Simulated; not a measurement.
# C2H7FSi2, SMILES FC1C[SiH]1[SiH3]: energies of removing a hydrogen

Computed with an electronic-structure code, Python API.

`c2h7fsi2.xyz`
```text
12

F    -1.85540   -0.33540    1.19090
C    -1.57370    0.35240    0.00030
C    -0.60440    1.45210    0.09110
Si    0.05050   -0.07430   -0.84120
Si    1.49580   -1.33260    0.25030
H    -2.46190    0.52170   -0.59180
H    -0.67500    2.33020   -0.50820
H    -0.04860    1.62650    1.05160
H     0.12650    0.26670   -2.23810
H     1.11140   -1.58060    1.70470
H     2.80830   -0.64630    0.30410
H     1.70370   -2.63550   -0.37970
```

`c2h7fsi2.py`
```python
"""Cost of removing each kind of hydrogen from C2H7FSi2, fragments frozen."""

import dft as az


def single_point(molecule, charge=0, unpaired=0):
    calc = molecule.calculation().basis(gaussian="def2-TZVP").functional("cam_b3lyp")
    if charge:
        calc = calc.charge(charge)
    if unpaired:
        calc = calc.spin("collinear", total=unpaired)
    return calc.run(threads=1).report["free_energy_ev"]

def without(molecule, index):
    rest = az.Crystal.molecule()
    for i, site in enumerate(molecule.cartesian_sites):
        if i != index:
            rest = rest.atom(site.symbol, site.position_ang)
    return rest

mol = az.Crystal.molecule_from_extxyz("c2h7fsi2.xyz")

whole = single_point(mol, 0)
hydrogen = single_point(az.Crystal.molecule().atom("H", (0, 0, 0)), 0, 1)
print(f"E(molecule) = {whole:.5f} eV, E(H) = {hydrogen:.5f} eV")
for index in [5, 7, 8]:
    radical = single_point(without(mol, index), 0, 1)
    print(f"H{index}: homolysis {(radical + hydrogen - whole):.3f} eV")
```

```console
$ python c2h7fsi2.py
E(molecule) = -20659.20782 eV, E(H) = -13.57334 eV
H5: homolysis 4.568 eV
H7: homolysis 4.911 eV
H8: homolysis 3.949 eV
```

What to keep in mind:
- The settings weren't tested for convergence.
- The geometry is a force-field or estimated start, not a minimum of this method, and the basis set is short of its limit. All parts are taken at fixed geometry, without zero-point energy.
- It ran for 89 s on 1 thread of Intel(R) Xeon(R) Platinum 8375C CPU @ 2.90GHz (Ice Lake), on a shared host, peak memory 0.78 GiB.

(Lines on the test bed's own set-up are left out of the output.)
